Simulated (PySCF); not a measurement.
# C4H7B (SMILES C#CCBC) at 5 levels

We compute a comparison of 5 runs (HF/3-21G, B3LYP/6-31G*, PBE0/def2-SVP, MP2/6-31G) of C4H7B. 

Program for the calculation: PySCF 2.14.0.

### 1 The molecule

C4H7B: 12 atoms, total charge 0, spin state singlet. As SMILES, `C#CCBC`. The coordinates come from a GFN2-xTB relaxation. This is one conformer, not always the lowest.

Bond lengths: C1–C2 1.197 Å, C2–C3 1.447 Å, C3–B4 1.582 Å, B4–C5 1.567 Å, C1–H6 1.049 Å, C3–H7 1.096 Å, C3–H8 1.097 Å, B4–H9 1.174 Å, C5–H10 1.088 Å, C5–H11 1.092 Å, C5–H12 1.088 Å. Some angles: C1–C2–C3 179.3°, C2–C3–B4 116.5°, C3–B4–C5 122.0°, C2–C1–H6 179.4°, C2–C3–H7 108.4°, C2–C3–H8 108.2°, B4–C3–H7 109.8°, B4–C3–H8 108.1°, C3–B4–H9 117.5°, C5–B4–H9 120.5°.

### 2 Energy and forces at HF/3-21G (run 1)

File calc.py:

```python
# C#CCBC
import pyscf.grad
from pyscf import gto

molecule = gto.M(
    atom=[
    ('C', (-0.050900, 2.004970, 1.420050)),
    ('C', (-0.050270, 0.817590, 1.269920)),
    ('C', (-0.037160, -0.616230, 1.074930)),
    ('B', (-0.000420, -1.123390, -0.422740)),
    ('C', (0.095100, -0.133470, -1.633330)),
    ('H', (-0.062230, 3.044910, 1.556470)),
    ('H', (-0.904200, -1.044020, 1.590920)),
    ('H', (0.837840, -1.024900, 1.595050)),
    ('H', (-0.066440, -2.281160, -0.604230)),
    ('H', (0.642140, -0.537470, -2.482750)),
    ('H', (-0.918820, 0.057650, -1.990710)),
    ('H', (0.515370, 0.835530, -1.373570)),
],
    basis='3-21g',
    spin=0,
    verbose=3,
    max_memory=1860,
)

mf = molecule.RHF()
mf.conv_tol = 1e-10
mf.kernel()
if not mf.converged:
    mf = mf.newton().run(mf.mo_coeff, mf.mo_occ)

etot = mf.e_tot
print('Final energy', etot)
grad = mf.Gradients().kernel()
mf.analyze()
```

On the command line:

```bash
$ OMP_NUM_THREADS=1 python calc.py
```

The program printed:

```text
converged SCF energy = -179.169140683571
[... 18 lines left out ...]
MO #9   energy= -0.716136435845048 occ= 2
[... 9 lines left out ...]
MO #19  energy= 0.115879537621937  occ= 0
[... 9 lines left out ...]
MO #29  energy= 0.430685518044918  occ= 0
[... 9 lines left out ...]
MO #39  energy= 1.01794149242978   occ= 0
[... 9 lines left out ...]
MO #49  energy= 1.33982851522067   occ= 0
[... 9 lines left out ...]
MO #59  energy= 2.59011057741072   occ= 0
[... 13 lines left out ...]
Dipole moment(X, Y, Z, Debye): -0.05535, -0.47347, -0.18038
```

Run time: 1.6 s. Hardware: 1 thread of Arm Neoverse V2, shared host; peak memory 0.13 GiB.

### 3 Energy and forces at B3LYP/6-31G(d) (spherical functions) (run 2)

File input.py:

```python
from pyscf import gto, dft

molecule = gto.M(
    atom='''
C     -0.050900     2.004970     1.420050
C     -0.050270     0.817590     1.269920
C     -0.037160    -0.616230     1.074930
B     -0.000420    -1.123390    -0.422740
C      0.095100    -0.133470    -1.633330
H     -0.062230     3.044910     1.556470
H     -0.904200    -1.044020     1.590920
H      0.837840    -1.024900     1.595050
H     -0.066440    -2.281160    -0.604230
H      0.642140    -0.537470    -2.482750
H     -0.918820     0.057650    -1.990710
H      0.515370     0.835530    -1.373570
''',
    verbose=3,
    basis='6-31g*',
    max_memory=1860,
)

mf = dft.RKS(molecule)
mf.xc = 'b3lyp'
mf.grids.level = 5
mf.conv_tol = 1e-10
mf.kernel()
if not mf.converged:
    mf = mf.newton().run(mf.mo_coeff, mf.mo_occ)

energy = mf.e_tot
print('Final energy', energy)
grad = mf.nuc_grad_method().kernel()
mf.analyze()
```

On the command line:

```bash
$ OMP_NUM_THREADS=1 python input.py
```

The program printed:

```text
converged SCF energy = -181.410529665468
[... 18 lines left out ...]
MO #9   energy= -0.526276001719315 occ= 2
[... 14 lines left out ...]
MO #24  energy= 0.143496997656382  occ= 0
[... 14 lines left out ...]
MO #39  energy= 0.597546036858658  occ= 0
[... 14 lines left out ...]
MO #54  energy= 0.99323019957892   occ= 0
[... 14 lines left out ...]
MO #69  energy= 1.88755467754583   occ= 0
[... 14 lines left out ...]
MO #84  energy= 3.46309807889602   occ= 0
[... 13 lines left out ...]
Dipole moment(X, Y, Z, Debye): -0.06114, -0.38191, -0.18599
```

Wall time 30 s (1 thread of Arm Neoverse V2, shared host); peak memory 0.85 GiB.

Runs 3 to 4 aren't shown in full; the table further down has their settings and results.

### 4 Energy and gradient at MP2/6-31G (run 5)

File input.py:

```python
# C#CCBC
from pyscf import gto, mp

mol = gto.Mole()
mol.atom = [
    ('C', (-0.050900, 2.004970, 1.420050)),
    ('C', (-0.050270, 0.817590, 1.269920)),
    ('C', (-0.037160, -0.616230, 1.074930)),
    ('B', (-0.000420, -1.123390, -0.422740)),
    ('C', (0.095100, -0.133470, -1.633330)),
    ('H', (-0.062230, 3.044910, 1.556470)),
    ('H', (-0.904200, -1.044020, 1.590920)),
    ('H', (0.837840, -1.024900, 1.595050)),
    ('H', (-0.066440, -2.281160, -0.604230)),
    ('H', (0.642140, -0.537470, -2.482750)),
    ('H', (-0.918820, 0.057650, -1.990710)),
    ('H', (0.515370, 0.835530, -1.373570)),
]
mol.verbose = 4
mol.basis = '6-31g'
mol.max_memory = 1860
mol.charge = 0
mol.build()

mf = mol.RHF()
mf.conv_tol = 1e-10
mf.kernel()
if not mf.converged:
    mf = mf.newton().run(mf.mo_coeff, mf.mo_occ)

pt = mp.MP2(mf, frozen=5).run()
energy = pt.e_tot
print('E = %.10f Eh' % energy)
grad = pt.nuc_grad_method().kernel()
mf.analyze()
```

On the command line:

```bash
$ OMP_NUM_THREADS=1 python input.py
```

The program printed:

```text
PySCF version 2.14.0

[... 93 lines left out ...]
Two-electron Coulomb Energy =          223.247435534837763
[... 13 lines left out ...]
MO #11  energy= -0.614190517129761 occ= 2
[... 11 lines left out ...]
MO #23  energy= 0.272428366181957  occ= 0
[... 11 lines left out ...]
MO #35  energy= 0.697547454638479  occ= 0
[... 11 lines left out ...]
MO #47  energy= 1.10211941568931   occ= 0
[... 11 lines left out ...]
MO #59  energy= 2.00875202565534   occ= 0
[... 74 lines left out ...]
Dipole moment(X, Y, Z, Debye): -0.05338, -0.50125, -0.17751
```

Run time: 5.4 s. Hardware: 1 thread of Arm Neoverse V2, shared host; peak memory 0.2 GiB.

### 5 The series

```
run                               level  integration grid  Cartesian functions  energy (Eh)  dipole moment (D) of the reference  HOMO energy (eV)  LUMO energy (eV)  wall time
  1                            HF/3-21G                 –                   no  -179.169141                                0.51            -10.12              3.15      1.6 s
  2  B3LYP/6-31G* (spherical functions)                 5                   no  -181.410530                                0.43             -6.82             -0.83       30 s
  3  B3LYP/6-31G* (Cartesian functions)                 5                  yes  -181.414195                                0.43             -6.83             -0.83       32 s
  4                       PBE0/def2-SVP                 5                   no  -181.043048                                0.50             -7.39             -0.92       38 s
  5                           MP2/6-31G                 –                   no  -180.502578                                0.53            -10.03              3.29      5.4 s
```

### 6 Results

| quantity | value |
| --- | --- |
| run 5: total energy | -180.50258 Eh |
| run 5: dipole moment (Hartree–Fock density) | 0.53 D |
| run 5: HOMO energy (Hartree–Fock orbitals) | -10.03 eV |
| run 5: LUMO energy (Hartree–Fock orbitals) | 3.29 eV |
| run 5: HOMO–LUMO gap (Hartree–Fock orbitals) | 13.32 eV |
| run 5: correlation energy (5 core orbitals frozen) | -403.6 mEh |
| run 5: largest force on an atom | 3.102 eV/Å |

In words: Over runs 1, 2, 3, 4 the dipole moment (its size) runs from 0.43 D (B3LYP/6-31G*) to 0.51 D (HF/3-21G). The two ends differ in method and basis. Over runs 1, 2, 3, 4 the HOMO–LUMO gap runs from 5.99 eV (B3LYP/6-31G*) to 13.27 eV (HF/3-21G). Totals of different functionals can't be ranked against each other. All runs together took 1.8 min, the longest 38 s.
